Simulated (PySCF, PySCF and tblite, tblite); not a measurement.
# C₆H₆F₃NS: telling isomers apart by computed NMR, part 4 of 4

PySCF and tblite. Atoms count from 0. Earlier steps stand in the parts before.

### Step 20. The test of assignment

Job settings and geometry (Å):

```
{"job": {"study": "set", "relation": "regioisomers", "members": [{"smiles": "[CH3:1][CH2:2][c:3]1[n:4][cH:5][c:6]([C:7]([F:8])([F:9])[F:10])[s:11]1"}, {"smiles": "[CH3:1][CH2:2][c:3]1[n:4][c:5]([C:6]([F:7])([F:8])[F:9])[cH:10][s:11]1"}, {"smiles": "[CH3:1][CH2:2][c:3]1[cH:4][n:5][c:6]([C:7]([F:8])([F:9])[F:10])[s:11]1"}, {"smiles": "[CH3:1][CH2:2][c:3]1[cH:4][s:5][c:6]([C:7]([F:8])([F:9])[F:10])[n:11]1"}], "charge": 0, "search": {"seed": 547, "n_embed": 60, "ff_keep": 14, "window": 2.5, "nmax": 2, "temps": [250, 298.15, 350], "t_ref": 298.15, "order": 0.0005}, "level": {"nmr": {"xc": "CAM-B3LYP", "basis": "pcSseg-1", "solvent": "dichloromethane"}}, "dp4": {"C": [2.0, 10], "H": [0.12, 10]}, "second_levels": [{"nmr": {"xc": "revPBE", "basis": "pcSseg-1", "solvent": "acetonitrile"}, "wide": true, "sp": {"xc": "B3LYP", "basis": "def2-SVP", "solvent": "acetonitrile"}, "alter": {"geometry": "GFN1-xTB"}, "change": "revPBE/pcSseg-1; solvent acetonitrile; energies B3LYP/def2-SVP; GFN1-xTB geometries"}, {"nmr": {"xc": "revPBE", "basis": "pcSseg-1", "solvent": "acetonitrile", "gauge": [10, 10, 10]}, "sp": {"xc": "B3LYP", "basis": "def2-SVP", "solvent": "acetonitrile"}, "bad": "common gauge origin in a small basis", "change": "common gauge origin in a small basis"}], "kind": "set"}, "charge": 0, "multiplicity": 1}
C     -2.761825     0.707841     0.324056
C     -2.119520    -0.363262    -0.558648
C     -0.654954    -0.439448    -0.340372
N     -0.030695    -1.470421     0.105777
C      1.294341    -1.268295     0.225298
C      1.717863    -0.023818    -0.143384
C      3.104884     0.503212    -0.124522
F      3.975502    -0.414362     0.319703
F      3.245250     1.579640     0.670069
F      3.536629     0.882711    -1.340809
S      0.382748     0.939086    -0.666925
H     -2.346697     1.687250     0.096944
H     -3.834077     0.736163     0.151341
H     -2.585213     0.489203     1.374260
H     -2.315626    -0.131248    -1.608432
H     -2.540594    -1.343742    -0.333077
H      1.924986    -2.058481     0.589509
```

Log:

```text
isomer  G rel   conformers  SMILES
A     2.377      1   CCc1ncc(C(F)(F)F)s1
B     0.000      1   CCc1nc(C(F)(F)F)cs1
C     5.304      1   CCc1cnc(C(F)(F)F)s1
D     4.678      1   CCc1csc(C(F)(F)F)n1

signals of isomer A at the second level: probabilities [0.17079, 0.82921, 0.0, 0.0]

signals of isomer A at the second level: probabilities [0.45658, 0.54342, 0.0, 0.0]
```

The 4 candidates (regioisomers), with energies and dipoles from their ensembles above, at 298 K; shieldings at CAM-B3LYP/pcSseg-1 in dichloromethane:

| isomer | SMILES | conformers | ΔE | ΔG | μ rms (D) |
| --- | --- | --- | --- | --- | --- |
| A | CCc1ncc(C(F)(F)F)s1 | 1 | 2.23 | 2.38 | 3.40 |
| B | CCc1nc(C(F)(F)F)cs1 | 1 | 0.00 | 0.00 | 5.00 |
| C | CCc1cnc(C(F)(F)F)s1 | 1 | 5.39 | 5.30 | 5.54 |
| D | CCc1csc(C(F)(F)F)n1 | 1 | 4.90 | 4.68 | 4.63 |

Energies in kcal/mol.

The signals of isomer A, computed at a second level (revPBE/pcSseg-1 in acetonitrile on GFN1-xTB geometries), stand in for a spectrum. The test takes 6 C values, 6 H values (hydrogens on carbon alone). Each candidate's shieldings are matched to them as sorted lists by a straight-line fit, or by a shift alone where signals are few or close (slope 1; a small slope inflates the errors), and the errors are weighed by Student-t tails (C: width 2.0 ppm, H: width 0.12 ppm).

| candidate | C slope | C mean error | C largest | H slope | H mean error | H largest | P(C) | P(H) | P(all) |
| --- | --- | --- | --- | --- | --- | --- | --- | --- | --- |
| A | 1.10 | 2.6 | 6.1 | 1.00 | 0.03 | 0.04 | 9.2 | 45.5 | 17.1 |
| B | 1.08 | 2.1 | 6.1 | 1.01 | 0.04 | 0.06 | 90.8 | 22.4 | 82.9 |
| C | 1.05 | 8.9 | 18.8 | 0.97 | 0.04 | 0.06 | 0.0 | 21.9 | 0.0 |
| D | 1.03 | 7.2 | 21.6 | 0.95 | 0.06 | 0.09 | 0.0 | 10.2 | 0.0 |

Errors in ppm, probabilities in per cent.

The signals of isomer A, computed at a second level (revPBE/pcSseg-1 in acetonitrile), stand in for a spectrum. The test takes 6 C values, 6 H values (hydrogens on carbon alone). Each candidate's shieldings are matched to them as sorted lists by a straight-line fit, or by a shift alone where signals are few or close (slope 1; a small slope inflates the errors), and the errors are weighed by Student-t tails (C: width 2.0 ppm, H: width 0.12 ppm). That second level is unsound on purpose: common gauge origin in a small basis.

| candidate | C slope | C mean error | C largest | H slope | H mean error | H largest | P(C) | P(H) | P(all) |
| --- | --- | --- | --- | --- | --- | --- | --- | --- | --- |
| A | 0.34 | 82.5 | 168.9 | 0.01 | 75.97 | 166.88 | 62.2 | 11.2 | 45.7 |
| B | 0.33 | 85.0 | 169.4 | 0.01 | 76.03 | 168.35 | 37.8 | 21.9 | 54.3 |
| C | 0.30 | 114.7 | 176.3 | 0.01 | 76.03 | 168.39 | 0.0 | 22.3 | 0.0 |
| D | 0.30 | 111.4 | 182.1 | 0.01 | 76.09 | 169.87 | 0.0 | 44.6 | 0.0 |

Errors in ppm, probabilities in per cent.

### Step 21. Summary of results

This closing draws on all 4 parts.

| quantity | value |
| --- | --- |
| conformers, isomer A | 1; the first in weight is no. 1 (C1), 100 % at 298 K |
| root-mean-square dipole, isomer A | 3.40 D |
| averaged 13C shifts, isomer A (CAM-B3LYP/pcSseg-1 in dichloromethane) | 197.7, 151.7, 141.0, 135.4, 33.6, 20.9 ppm |
| averaged 1H shifts, isomer A (CAM-B3LYP/pcSseg-1 in dichloromethane) | 8.03, 3.25, 1.48 ppm |
| conformers, isomer B | 1; the first in weight is no. 1 (C1), 100 % at 298 K |
| root-mean-square dipole, isomer B | 5.00 D |
| averaged 13C shifts, isomer B (CAM-B3LYP/pcSseg-1 in dichloromethane) | 192.5, 149.7, 140.9, 133.3, 32.9, 20.6 ppm |
| averaged 1H shifts, isomer B (CAM-B3LYP/pcSseg-1 in dichloromethane) | 8.03, 3.19, 1.44 ppm |
| conformers, isomer C | 1; the first in weight is no. 1 (C1), 100 % at 298 K |
| root-mean-square dipole, isomer C | 5.54 D |
| averaged 13C shifts, isomer C (CAM-B3LYP/pcSseg-1 in dichloromethane) | 170.9, 166.7, 144.4, 132.9, 26.2, 23.0 ppm |
| averaged 1H shifts, isomer C (CAM-B3LYP/pcSseg-1 in dichloromethane) | 7.72, 3.09, 1.41 ppm |
| conformers, isomer D | 1; the first in weight is no. 1 (C1), 100 % at 298 K |
| root-mean-square dipole, isomer D | 4.63 D |
| averaged 13C shifts, isomer D (CAM-B3LYP/pcSseg-1 in dichloromethane) | 169.2, 167.2, 135.3, 132.8, 30.0, 19.3 ppm |
| averaged 1H shifts, isomer D (CAM-B3LYP/pcSseg-1 in dichloromethane) | 7.56, 2.99, 1.38 ppm |
| lowest in free energy | isomer B |
| signals of A (revPBE/pcSseg-1 in acetonitrile on GFN1-xTB geometries) | best fit B, 83 % |
| signals of A (revPBE/pcSseg-1 in acetonitrile), unsound level | best fit B, 54 % |

The search found one conformer for isomer A in the window, so the averages are its own values. The search found one conformer for isomer B in the window, so the averages are its own values. The search found one conformer for isomer C in the window, so the averages are its own values. The search found one conformer for isomer D in the window, so the averages are its own values. Between CAM-B3LYP/pcSseg-1 in dichloromethane and revPBE/pcSseg-1 in acetonitrile, S10 of isomer A changes most, by 19 ppm of raw shielding (the geometries differ too). The level with a deliberate fault (common gauge origin in a small basis) differs from the sound values by up to 272.4 ppm; the change from CAM-B3LYP/pcSseg-1 in dichloromethane to revPBE/pcSseg-1 in acetonitrile (faulty) is part of that gap. The test prefers B (83 %) although the signals are those of A. The test prefers B (54 %) although the signals are those of A on the faulty level. The stand-in spectrum is computed, so it shares conformers and some errors with the candidates; a measured one would test harder.
